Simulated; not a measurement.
# NaLiC3: a trial structure relaxed, part 2 of 4

Where does this trial cell of NaLiC3 go when cell and atoms are let free?

DFT PBE, scalar-relativistic, plane waves, PAW.

**4. Rough relaxation on the coarse mesh**

The input, input.yaml:

```yaml
crystal:
  lattice:
    - [4.41240866, 0.0, 0.0]
    - [0.0, 3.35452828, 0.0]
    - [-0.86801132, 0.0, 4.33174171]
  atoms:
    - { symbol: Na, position: [0.5, 0.40335549, 0.5] }
    - { symbol: Li, position: [0.0, 0.69954726, 0.5] }
    - { symbol: C, position: [0.5, 0.21501716, 0.0] }
    - { symbol: C, position: [0.85080253, 0.48086175, 0.13181176] }
    - { symbol: C, position: [0.14919747, 0.48086175, 0.86818824] }
basis:
  ecutwfc: 420
kpoints:
  mp_grid: { grid: [4, 6, 4] }
hamiltonian:
  xc: pbe
scf:
  occupations: { method: gaussian, width: 0.1 }
  lower_state_search: "off"
output:
  forces: true
  stress: true
  eigenvalues: true
relax:
  adjacent_minimum: "off"
  f_tol: 0.04
  max_steps: 70
  cell: { stress_tol: 0.4 }
```

The run is started by

```sh
> dft run input.yaml --threads 1 --pin off --max-ram 2560MiB --backend cpu --events-out ev --progress --plain --runs-dir out
```

Log:

```text
Warning: RAYON_NUM_THREADS=1 ignored (pool sized by the plan → 1); use --threads N
Engine: dft, aarch64-unknown-linux-gnu
Pseudopotentials: kind: paw
Pseudopotential: Na, paw, valence charge 9, recommended cutoff 420 eV (normal), Na.paw
Pseudopotential: Li, paw, valence charge 3, recommended cutoff 420 eV (normal), Li.paw
Pseudopotential: C, paw, valence charge 4, recommended cutoff 420 eV (normal), C.paw
Functional definition: PBE
  parameter kappa = 0.804
  parameter beta = 0.06672455060314922
  exchange = pbe_x(kappa = kappa, mu = beta*pi^2/3)
  correlation = pbe_c(beta = beta)
Crystal: 5 atoms, lattice volume = 64.116 Å³
Basis set: ecut = 420 eV, 1273 PW (Γ), exchange–correlation on 60×48×60 points (8 copies of the dense FFT grid, shifted against one another)
Bands: 17, of which v1, the nominal top of the filled ones, is band 12 counted from 1 (11 counted from 0)
Symmetry: 2 space group operations
Space group: P2 (ITA 3), of the structure as read, at distance tolerance 4.0e-5 Å
k-points: 40 of 96 (time reversal used)
Non-local potential: Na, projectors of the file, l = 0: 3, l = 1: 2, l = 2: 1
Non-local potential: Li, projectors of the file, l = 0: 3, l = 1: 2, l = 2: 1
Non-local potential: C, projectors of the file, l = 0: 2, l = 1: 2, l = 2: 1
PAW form: soft (Blöchl's): semilocal exchange-correlation on the pseudo side does not see the compensation charge
PAW one-centre angular grid: Na, 110 points (default); XC on 64 Gauss nodes
PAW one-centre angular grid: Li, 110 points (default); XC on 64 Gauss nodes
PAW one-centre angular grid: C, 110 points (default); XC on 64 Gauss nodes
Initial density: superposition of atomic densities (neutral atoms: chi_scale 0, normalization atom), corrected by the library's trained network
Initial wavefunctions: pseudopotential atomic-orbital guess
Functional: x = pbe(κ = 0.804, μ = 0.2195149727645171), c = pbe(β = 0.06672455060314922)
SCF iter   1: F=—  HF=-2434.377635 eV  |F-HF|=—  |Δ(HF+E_count)|=         —  Δρ=1.08e-2  dr2=7.02e-2  ethr=1.77e-3  ⟨swp⟩=5.2  Hψ=3000  notcnv=0
preconditioner: auto → Kerker (q_TF=auto, 2.316 Å⁻¹)  [metal: Δε(μ)=0.074 eV  Ē_g=8.594 eV  σ=0.100 eV  W_gap=0.40  n_scr=10 (ndim 8)  ℏωp=17.4 eV  f_vac=0.000  D(μ)=1.43/eV (n_scr^D=8)]
SCF iter   2: F=—  HF=-2434.369771 eV  |F-HF|=—  |Δ(HF+E_count)|=   7.86e-3  Δρ=5.00e-3  dr2=1.46e-2  ethr=2.92e-4  ⟨swp⟩=1.0  Hψ=1000  notcnv=0
SCF iter   3: F=—  HF=-2434.368666 eV  |F-HF|=—  |Δ(HF+E_count)|=   1.10e-3  Δρ=9.93e-4  dr2=8.80e-4  ethr=6.07e-5  ⟨swp⟩=1.2  Hψ=700  notcnv=0
SCF iter   4: F=—  HF=-2434.368866 eV  |F-HF|=—  |Δ(HF+E_count)|=   2.00e-4  Δρ=2.92e-4  dr2=8.92e-5  ethr=3.66e-6  ⟨swp⟩=2.1  Hψ=825  notcnv=0
SCF iter   5: F=—  HF=-2434.368885 eV  |F-HF|=—  |Δ(HF+E_count)|=   1.84e-5  Δρ=1.26e-4  dr2=1.17e-5  ethr=3.72e-7  ⟨swp⟩=2.0  Hψ=1044  notcnv=0
SCF iter   6: F=—  HF=-2434.368888 eV  |F-HF|=—  |Δ(HF+E_count)|=   3.71e-6  Δρ=4.37e-5  dr2=1.37e-6  ethr=4.88e-8  ⟨swp⟩=2.0  Hψ=1141  notcnv=0
SCF iter   7: F=—  HF=-2434.368889 eV  |F-HF|=—  |Δ(HF+E_count)|=   4.31e-7  Δρ=1.46e-5  dr2=1.96e-7  ethr=5.71e-9  ⟨swp⟩=2.0  Hψ=1140  notcnv=0
SCF iter   8: F=-2434.368889 eV  HF=-2434.368889 eV  |F-HF|=4.20e-9  |Δ(HF+E_count)|=   1.00e-7  Δρ=4.31e-6  dr2=2.57e-8  ethr=4.17e-10  ⟨swp⟩=6.0  Hψ=2627  notcnv=0
SCF 1 converged in 8 iterations: F = -2434.368889 eV  dr2 = 2.57e-8
relax step   1: F+E_penalty+E_count = -2434.36888889 eV  Δ(F+E_penalty+E_count) = +0.000e0 eV  max|allowed force component| = 5.435e0 eV/Å  Δτ_max = 0.0000 Å  P = -9.782 GPa  Ω = 64.116 Å³  (8 SCF iters, dr2 threshold 1.00e-7 eV, accepted)
[... from here on, the SCF cycles and remarks between the steps are left out, and one step in 2 is shown ...]
relax step   2: F+E_penalty+E_count = -2437.36877875 eV  Δ(F+E_penalty+E_count) = -3.000e0 eV  max|allowed force component| = 4.420e0 eV/Å  Δτ_max = 0.1749 Å  P = -10.977 GPa  Ω = 61.634 Å³  energy of the carried Pulay correction = +3.477e-3 eV  (6 SCF iters, dr2 threshold 5.00e-7 eV, accepted)
relax step   4: F+E_penalty+E_count = -2439.92678372 eV  Δ(F+E_penalty+E_count) = -4.579e-1 eV  max|allowed force component| = 3.770e0 eV/Å  Δτ_max = 0.1410 Å  P = +8.177 GPa  Ω = 56.756 Å³  energy of the carried Pulay correction = +1.073e-2 eV  (8 SCF iters, dr2 threshold 5.00e-7 eV, accepted)
relax step   6: F+E_penalty+E_count = -2440.54505591 eV  Δ(F+E_penalty+E_count) = -2.804e-1 eV  max|allowed force component| = 7.477e-1 eV/Å  Δτ_max = 0.1462 Å  P = +0.491 GPa  Ω = 62.458 Å³  energy of the carried Pulay correction = +2.308e-3 eV  (8 SCF iters, dr2 threshold 5.00e-7 eV, accepted)
relax step   8: F+E_penalty+E_count = -2440.76821695 eV  Δ(F+E_penalty+E_count) = -5.167e-2 eV  max|allowed force component| = 5.159e-1 eV/Å  Δτ_max = 0.1140 Å  P = +0.392 GPa  Ω = 64.731 Å³  energy of the carried Pulay correction = -8.395e-4 eV  (7 SCF iters, dr2 threshold 5.00e-7 eV, accepted)
relax step  10: F+E_penalty+E_count = -2441.06183592 eV  Δ(F+E_penalty+E_count) = -1.459e-1 eV  max|allowed force component| = 3.787e-1 eV/Å  Δτ_max = 0.1955 Å  P = -0.696 GPa  Ω = 66.235 Å³  energy of the carried Pulay correction = -2.863e-3 eV  (8 SCF iters, dr2 threshold 5.00e-7 eV, accepted)
relax step  12: F+E_penalty+E_count = -2441.21772635 eV  Δ(F+E_penalty+E_count) = -4.931e-2 eV  max|allowed force component| = 4.919e-1 eV/Å  Δτ_max = 0.0892 Å  P = -0.575 GPa  Ω = 65.637 Å³  energy of the carried Pulay correction = -2.064e-3 eV  (6 SCF iters, dr2 threshold 5.00e-7 eV, accepted)
relax step  14: F+E_penalty+E_count = -2441.24976984 eV  Δ(F+E_penalty+E_count) = -9.054e-3 eV  max|allowed force component| = 1.548e-1 eV/Å  Δτ_max = 0.0266 Å  P = -0.085 GPa  Ω = 62.999 Å³  energy of the carried Pulay correction = +1.548e-3 eV  (6 SCF iters, dr2 threshold 5.00e-7 eV, accepted)
relax step  16: F+E_penalty+E_count = -2441.26029388 eV  Δ(F+E_penalty+E_count) = -3.284e-3 eV  max|allowed force component| = 7.570e-2 eV/Å  Δτ_max = 0.0445 Å  P = +0.158 GPa  Ω = 61.149 Å³  energy of the carried Pulay correction = +4.172e-3 eV  (7 SCF iters, dr2 threshold 5.00e-7 eV, accepted)
relax step  18: F+E_penalty+E_count = -2441.26207173 eV  Δ(F+E_penalty+E_count) = +2.423e-5 eV  max|allowed force component| = 1.839e-2 eV/Å  Δτ_max = 0.0113 Å  P = -0.150 GPa  Ω = 61.976 Å³  energy of the carried Pulay correction = +2.990e-3 eV  (6 SCF iters, dr2 threshold 4.61e-7 eV, accepted)
relax step  20: F+E_penalty+E_count = -2441.46670512 eV  Δ(F+E_penalty+E_count) = -5.505e-2 eV  max|allowed force component| = 9.315e-2 eV/Å  Δτ_max = 0.0714 Å  P = +0.905 GPa  Ω = 64.700 Å³  energy of the carried Pulay correction = -4.917e-3 eV  (7 SCF iters, dr2 threshold 5.00e-7 eV, accepted)
relax step  22: F+E_penalty+E_count = -2441.49116124 eV  Δ(F+E_penalty+E_count) = -6.393e-3 eV  max|allowed force component| = 1.063e-1 eV/Å  Δτ_max = 0.0598 Å  P = +0.058 GPa  Ω = 70.035 Å³  energy of the carried Pulay correction = -1.409e-2 eV  (7 SCF iters, dr2 threshold 5.00e-7 eV, accepted)
relax step  24: F+E_penalty+E_count = -2441.49400292 eV  Δ(F+E_penalty+E_count) = -2.842e-3 eV  max|allowed force component| = 1.152e-1 eV/Å  Δτ_max = 0.0483 Å  P = -0.078 GPa  Ω = 70.689 Å³  energy of the carried Pulay correction = -1.510e-2 eV  (8 SCF iters, accepted)
relax step  26: F+E_penalty+E_count = -2441.49966771 eV  Δ(F+E_penalty+E_count) = -3.652e-3 eV  max|allowed force component| = 1.334e-1 eV/Å  Δτ_max = 0.0854 Å  P = -0.179 GPa  Ω = 72.276 Å³  energy of the carried Pulay correction = -1.760e-2 eV  (6 SCF iters, dr2 threshold 5.00e-7 eV, accepted)
relax step  28: F+E_penalty+E_count = -2441.50483897 eV  Δ(F+E_penalty+E_count) = -7.128e-4 eV  max|allowed force component| = 5.901e-2 eV/Å  Δτ_max = 0.0195 Å  P = +0.087 GPa  Ω = 72.112 Å³  energy of the carried Pulay correction = -1.741e-2 eV  (5 SCF iters, dr2 threshold 5.00e-7 eV, accepted)
relax step  30: F+E_penalty+E_count = -2441.50689597 eV  Δ(F+E_penalty+E_count) = -1.155e-3 eV  max|allowed force component| = 4.133e-2 eV/Å  Δτ_max = 0.0073 Å  P = -0.075 GPa  Ω = 71.744 Å³  energy of the carried Pulay correction = -1.687e-2 eV  (4 SCF iters, dr2 threshold 5.00e-7 eV, accepted)
relax step  32: F+E_penalty+E_count = -2441.57873093 eV  Δ(F+E_penalty+E_count) = -7.104e-2 eV  max|allowed force component| = 3.106e-2 eV/Å  Δτ_max = 0.0000 Å  P = +1.115 GPa  Ω = 71.260 Å³  stress off target by 2.30e0 GPa  SCF on the basis re-selected at this cell (its energy is not comparable with the rows above)  (6 SCF iters)
relax step  34: F+E_penalty+E_count = -2441.63837281 eV  Δ(F+E_penalty+E_count) = -2.956e-2 eV  max|allowed force component| = 7.687e-2 eV/Å  Δτ_max = 0.0297 Å  P = +0.710 GPa  Ω = 75.875 Å³  energy of the carried Pulay correction = -8.695e-3 eV  (7 SCF iters, dr2 threshold 5.00e-7 eV, accepted)
relax step  36: F+E_penalty+E_count = -2441.69934236 eV  Δ(F+E_penalty+E_count) = -3.464e-2 eV  max|allowed force component| = 2.422e-1 eV/Å  Δτ_max = 0.0431 Å  P = +0.574 GPa  Ω = 79.502 Å³  energy of the carried Pulay correction = -1.864e-2 eV  (8 SCF iters, dr2 threshold 5.00e-7 eV, accepted)
relax step  38: F+E_penalty+E_count = -2441.80035545 eV  Δ(F+E_penalty+E_count) = -6.145e-2 eV  max|allowed force component| = 6.641e-1 eV/Å  Δτ_max = 0.0480 Å  P = -0.208 GPa  Ω = 81.940 Å³  energy of the carried Pulay correction = -2.665e-2 eV  (7 SCF iters, dr2 threshold 5.00e-7 eV, accepted)
relax step  40: F+E_penalty+E_count = -2441.83601022 eV  Δ(F+E_penalty+E_count) = +1.236e-2 eV  max|allowed force component| = 1.309e0 eV/Å  Δτ_max = 0.1339 Å  P = +1.087 GPa  Ω = 76.804 Å³  energy of the carried Pulay correction = -1.193e-2 eV  (9 SCF iters, dr2 threshold 5.00e-7 eV, rejected (line search))
relax step  42: F+E_penalty+E_count = -2441.91586837 eV  Δ(F+E_penalty+E_count) = -1.169e-2 eV  max|allowed force component| = 1.042e-1 eV/Å  Δτ_max = 0.0287 Å  P = +0.257 GPa  Ω = 80.160 Å³  energy of the carried Pulay correction = -2.138e-2 eV  (6 SCF iters, dr2 threshold 5.00e-7 eV, accepted)
relax step  44: F+E_penalty+E_count = -2441.91835984 eV  Δ(F+E_penalty+E_count) = -4.837e-4 eV  max|allowed force component| = 4.972e-2 eV/Å  Δτ_max = 0.0016 Å  P = -0.019 GPa  Ω = 80.441 Å³  energy of the carried Pulay correction = -2.229e-2 eV  (4 SCF iters, dr2 threshold 4.47e-7 eV, accepted)
relax step  46: F+E_penalty+E_count = -2442.08055711 eV  Δ(F+E_penalty+E_count) = -1.614e-1 eV  max|allowed force component| = 2.634e-2 eV/Å  Δτ_max = 0.0000 Å  P = +1.390 GPa  Ω = 80.365 Å³  stress off target by 4.11e0 GPa  SCF on the basis re-selected at this cell (its energy is not comparable with the rows above)  (6 SCF iters)
relax step  48: F+E_penalty+E_count = -2442.14079757 eV  Δ(F+E_penalty+E_count) = -1.448e-2 eV  max|allowed force component| = 3.285e-1 eV/Å  Δτ_max = 0.0585 Å  P = +0.379 GPa  Ω = 83.719 Å³  energy of the carried Pulay correction = -4.838e-3 eV  (6 SCF iters, dr2 threshold 5.00e-7 eV, accepted)
relax step  50: F+E_penalty+E_count = -2442.19036430 eV  Δ(F+E_penalty+E_count) = -5.061e-3 eV  max|allowed force component| = 8.278e-2 eV/Å  Δτ_max = 0.0103 Å  P = -0.120 GPa  Ω = 86.709 Å³  energy of the carried Pulay correction = -9.106e-3 eV  (5 SCF iters, dr2 threshold 5.00e-7 eV, accepted)
relax step  52: F+E_penalty+E_count = -2442.21901923 eV  Δ(F+E_penalty+E_count) = -2.878e-2 eV  max|allowed force component| = 1.198e-2 eV/Å  Δτ_max = 0.0000 Å  P = +0.373 GPa  Ω = 87.029 Å³  stress off target by 8.10e-1 GPa  SCF on the basis re-selected at this cell (its energy is not comparable with the rows above)  (5 SCF iters)
relax step  54: F+E_penalty+E_count = -2442.22328599 eV  Δ(F+E_penalty+E_count) = +3.190e-4 eV  max|allowed force component| = 1.076e-2 eV/Å  Δτ_max = 0.0051 Å  P = -0.036 GPa  Ω = 89.136 Å³  energy of the carried Pulay correction = -3.015e-3 eV  (6 SCF iters, accepted)
relax step  55: F+E_penalty+E_count = -2442.22742207 eV  Δ(F+E_penalty+E_count) = -4.136e-3 eV  max|allowed force component| = 1.079e-2 eV/Å  Δτ_max = 0.0000 Å  P = -0.015 GPa  Ω = 89.136 Å³  stress off target by 1.55e-1 GPa  SCF on the basis re-selected at this cell (its energy is not comparable with the rows above)  (4 SCF iters)
[... 1 line left out ...]
SCF converged after 4 iterations
Free energy (F): -2442.227422 eV
Harris-Foulkes:  -2442.227422 eV  (|F-HF|=5.97e-9)
Internal energy: -2442.224925 eV  (E = F + TS)
E sigma→0 (E₀):  -2442.226174 eV
Entropy (-TS):   -0.002497 eV (-0.499 meV/atom)
Fermi energy:    3.482735 eV
--- Per-component energies (eV) ---
  E_band       = -395.356097
  E_kinetic    = 412.427979
  E_local      = -2355.634116  (includes V_loc(G=0)·N_el)
  E_nonlocal   = 164.277789
  E_hartree    = 848.060608
  E_xc         = -191.404082
  E_vxc        = -239.042099  (∫ρ·V_xc dr)
  E_paw        = -582.564498  (= ΣΔE_a)
  E_vpaw       = -73.506810  (= ΣTr[D̂ρ^β])
  E_aug_tail   = -0.000005  (compensation charges beyond the density's cutoff)
  E_ewald      = -737.388601
  E_smearing   = -0.002497  (= −TS)
  E_closure    = -0.000000  (closes the sum)
  Σ components = -2442.227422   (vs F -2442.227422, Δ=0.00e0)
--- Forces (eV/Å), atoms counted from 1 ---
  atom   1  Na     0.00000000    -0.00205036     0.00000000
  atom   2  Li     0.00000000     0.00265711     0.00000000
  atom   3  C     -0.00000000     0.00179893     0.00000000
  atom   4  C      0.01078778    -0.00119871     0.00766551
  atom   5  C     -0.01078778    -0.00119871    -0.00766551
  max |Σ_I F_I| component: 8.26e-6 eV/Å
--- Stress (GPa, compression-positive) ---
       -0.103269      -0.000000       0.082495
       -0.000000       0.083553      -0.000000
        0.082495      -0.000000      -0.024781
  P = ⅓ Tr σ = -0.0148 GPa (-0.148 kbar)
--- Band table (eV; the first three rows and the last of 40) ---
  k-point 0: bands = ["-49.9610", "-44.3389", "-21.8824", "-21.8710", "-21.8700", "-14.5692", "-9.4712", "-9.4329", "-4.0416", "-3.1291", "1.4126", "4.5523", "4.7780", "5.0926", "5.1896", "6.2616", "6.9909"]
  k-point 1: bands = ["-49.9606", "-44.3385", "-21.8858", "-21.8778", "-21.8690", "-14.4523", "-9.5214", "-9.4221", "-4.0103", "-3.9048", "2.1864", "4.3301", "4.9734", "5.2100", "5.7028", "6.5379", "7.9543"]
  k-point 2: bands = ["-49.9603", "-44.3381", "-21.8948", "-21.8798", "-21.8671", "-14.3280", "-9.5013", "-9.4834", "-4.7052", "-3.8104", "4.3546", "4.3659", "4.8993", "5.1462", "5.2452", "5.3596", "6.6355"]
  k-point 39: bands = ["-49.9606", "-44.3386", "-21.8948", "-21.8709", "-21.8692", "-13.1234", "-13.0615", "-6.9272", "-1.7801", "-1.6994", "-1.3062", "-1.1261", "4.4357", "4.7798", "6.6723", "7.1225", "9.6786"]
--- Relaxed structure (50 steps of the walk, 48 accepted, 5 SCFs on fresh bases) ---
  F+E_penalty+E_count = -2442.22742207 eV   max|allowed force component| = 1.079e-2 eV/Å   (the final SCF, on the basis selected at the relaxed cell)
  cell:  # Å, volume = 89.1363 Å³
    - [3.7730246147086994, -2.18575053406531e-16, -0.9843745290741389]
    - [-1.6617141666898968e-16, 6.5388668763320075, -8.024340481202197e-17]
    - [-1.7086097102478823, -6.062105186590662e-17, 4.058728763405895]
  atoms:
    - { symbol: Na, position: [0.5000000000000001, 0.5595756705587067, 0.5] }
    - { symbol: Li, position: [0.0, 1.0251396474259589, 0.5] }
    - { symbol: C, position: [0.5, 0.23125316725433925, 0.0] }
    - { symbol: C, position: [0.8334281487825179, 0.23183746238049777, -7.826717821793339e-5] }
    - { symbol: C, position: [0.1665718512174822, 0.23183746238049785, 1.000078267178218] }
```

It took 5.6 min on 1 thread of Arm Neoverse V2, shared host; peak memory 0.39 GiB.

The steps of the relaxation:

| step | E - E(step 1) (eV/cell) | largest force component (eV/Å) | pressure (GPa) | volume (Å³) |
| --- | --- | --- | --- | --- |
| 1 | 0.0000 | 5.4346 | -9.78 | 64.12 |
| 2 | -2.9999 | 4.4203 | -10.98 | 61.63 |
| 3 | -5.1000 | 1.5628 | -2.62 | 58.64 |
| 4 | -5.5579 | 3.7703 | 8.18 | 56.76 |
| 5 | -5.8957 | 2.2775 | 5.14 | 60.12 |
| 6 | -6.1762 | 0.7477 | 0.49 | 62.46 |
| 7 | -6.3477 | 0.3323 | 2.03 | 63.29 |
| 8 | -6.3993 | 0.5159 | 0.39 | 64.73 |
| 9 | -6.5470 | 0.3992 | -0.70 | 65.81 |
| 10 | -6.6929 | 0.3787 | -0.70 | 66.24 |
| 11 | -6.7995 | 0.3193 | -0.04 | 65.66 |
| 12 | -6.8488 | 0.4919 | -0.57 | 65.64 |
| 13 | -6.8718 | 0.2399 | 0.13 | 63.49 |
| 14 | -6.8809 | 0.1548 | -0.09 | 63.00 |
| 15 | -6.8881 | 0.0880 | -0.34 | 62.24 |
| 16 | -6.8914 | 0.0757 | 0.16 | 61.15 |
| 17 | -6.8932 | 0.0284 | 0.25 | 61.68 |
| 18 | -6.8932 | 0.0184 | -0.15 | 61.98 |
| 19 | -7.0428 | 0.0536 | 2.03 | 61.98 |
| 20 | -7.0978 | 0.0932 | 0.91 | 64.70 |
| 21 | -7.1159 | 0.1188 | 0.12 | 67.55 |
| 22 | -7.1223 | 0.1063 | 0.06 | 70.03 |
| 23 | -7.1157 | 0.1313 | -0.07 | 72.11 |
| 24 | -7.1251 | 0.1152 | -0.08 | 70.69 |
| 25 | -7.1271 | 0.1447 | 0.10 | 71.06 |
| 26 | -7.1308 | 0.1334 | -0.18 | 72.28 |
| 27 | -7.1352 | 0.1686 | 0.06 | 71.99 |
| 28 | -7.1360 | 0.0590 | 0.09 | 72.11 |
| 29 | -7.1369 | 0.0952 | 0.08 | 71.96 |
| 30 | -7.1380 | 0.0413 | -0.07 | 71.74 |
| 31 | -7.1388 | 0.0322 | 0.13 | 71.26 |
| 32 | -7.2098 | 0.0311 | 1.12 | 71.26 |
| 33 | -7.2399 | 0.0324 | 0.54 | 74.09 |
| 34 | -7.2695 | 0.0769 | 0.71 | 75.87 |
| 35 | -7.2958 | 0.1297 | 0.20 | 78.25 |
| 36 | -7.3305 | 0.2422 | 0.57 | 79.50 |
| 37 | -7.3700 | 0.4469 | 0.02 | 80.93 |
| 38 | -7.4315 | 0.6641 | -0.21 | 81.94 |
| 39 | -7.4795 | 0.4413 | -0.37 | 82.49 |
| 40 | -7.4671 | 1.3089 | 1.09 | 76.80 |
| 41 | -7.5353 | 0.2293 | -0.72 | 80.94 |
| 42 | -7.5470 | 0.1042 | 0.26 | 80.16 |
| 43 | -7.5490 | 0.0845 | 0.01 | 80.44 |
| 44 | -7.5495 | 0.0497 | -0.02 | 80.44 |
| 45 | -7.5503 | 0.0265 | -0.01 | 80.36 |
| 46 | -7.7117 | 0.0263 | 1.39 | 80.36 |
| 47 | -7.7574 | 0.0979 | 1.24 | 82.26 |
| 48 | -7.7719 | 0.3285 | 0.38 | 83.72 |
| 49 | -7.8164 | 0.0153 | 0.32 | 84.99 |
| 50 | -7.8215 | 0.0828 | -0.12 | 86.71 |
| 51 | -7.8214 | 0.0126 | 0.01 | 87.03 |
| 52 | -7.8501 | 0.0120 | 0.37 | 87.03 |
| 53 | -7.8547 | 0.0145 | 0.12 | 88.27 |
| 54 | -7.8544 | 0.0108 | -0.04 | 89.14 |
| 55 | -7.8585 | 0.0108 | -0.01 | 89.14 |

Step 1 is the start. Steps 19, 32, 46, 52, 55 each repeat the geometry before them on a plane-wave basis chosen anew, so the energy can jump there without any move. Steps 23, 40 were tried and not accepted.

|  | before | after | change |
| --- | --- | --- | --- |
| a (Å) | 4.412 | 3.899 | -11.6 % |
| b (Å) | 3.355 | 6.539 | +94.9 % |
| c (Å) | 4.418 | 4.404 | -0.3 % |
| β (°) | 101.33 | 127.45 | +25.8 % |
| volume (Å³/atom) | 12.82 | 17.83 | +39.0 % |
| shortest distance (Å) | 1.782 | 1.299 | -27.1 % |
| space group (0.01 Å) | P2 | P2 | same |

The run keeps the 2 symmetry operations of the start, so it could not have lowered the symmetry.

**5. Coarse relaxation, continued**

The end of the coarse run is made exact in the group found at a tolerance of 0.06 Å and reduced to its primitive cell.

The input, input.yaml:

```yaml
crystal:
  lattice:
    - [3.7031692988, 0.0, 0.0]
    - [0.0, 6.5388668763, 0.0]
    - [-1.2861340823, 0.0, 3.6811094902]
  atoms:
    - { symbol: Na, position: [0.5, 0.5595756706, 0.0] }
    - { symbol: Li, position: [0.5, 0.0251396474, 0.5] }
    - { symbol: C, position: [0.0, 0.2312531673, 0.5] }
    - { symbol: C, position: [0.9999217328, 0.2318374624, 0.166493584] }
    - { symbol: C, position: [7.82672e-05, 0.2318374624, 0.833506416] }
basis:
  ecutwfc: 420
kpoints:
  mp_grid: { grid: [6, 4, 6] }
hamiltonian:
  xc: pbe
scf:
  occupations: { method: gaussian, width: 0.1 }
  lower_state_search: "off"
output:
  forces: true
  stress: true
  eigenvalues: true
relax:
  adjacent_minimum: "off"
  f_tol: 0.04
  max_steps: 70
  cell: { stress_tol: 0.4 }
```

The run is started by

```sh
> dft run input.yaml --threads 1 --pin off --max-ram 2560MiB --backend cpu --events-out ev --progress --plain --runs-dir out
```

Log, cut to the lines that bear on the results:

```text
[...]
relax step   5: F+E_penalty+E_count = -2441.97556008 eV  Δ(F+E_penalty+E_count) = +2.440e-3 eV  max|allowed force component| = 2.047e-2 eV/Å  Δτ_max = 0.0000 Å  P = -0.094 GPa  Ω = 86.487 Å³  stress off target by 3.38e-1 GPa  SCF on the basis re-selected at this cell (its energy is not [...]
SCF converged after 5 iterations
Free energy (F): -2441.975560 eV
[...]
E sigma→0 (E₀):  -2441.973135 eV
[...]
    - [-1.341019945721221, 1.9725829041745543e-19, 3.686205515348194]
  atoms:
    - { symbol: Na, position: [0.5, 0.5470729318140071, 5.204170427930421e-18] }
    - { symbol: Li, position: [0.49999999999999994, 0.02866840075687732, 0.49999999999999994] }
    - { symbol: C, position: [0.0, 0.23429643472410439, 0.5] }
    - { symbol: C, position: [1.000152440294063, 0.2348028214025056, 0.16650473540822294] }
    - { symbol: C, position: [-0.00015244029406313864, 0.2348028214025056, 0.8334952645917769] }
```

Wall time 58 s (1 thread of Arm Neoverse V2, shared host); peak memory 0.4 GiB.

(Part 2 of 4 ends here.)
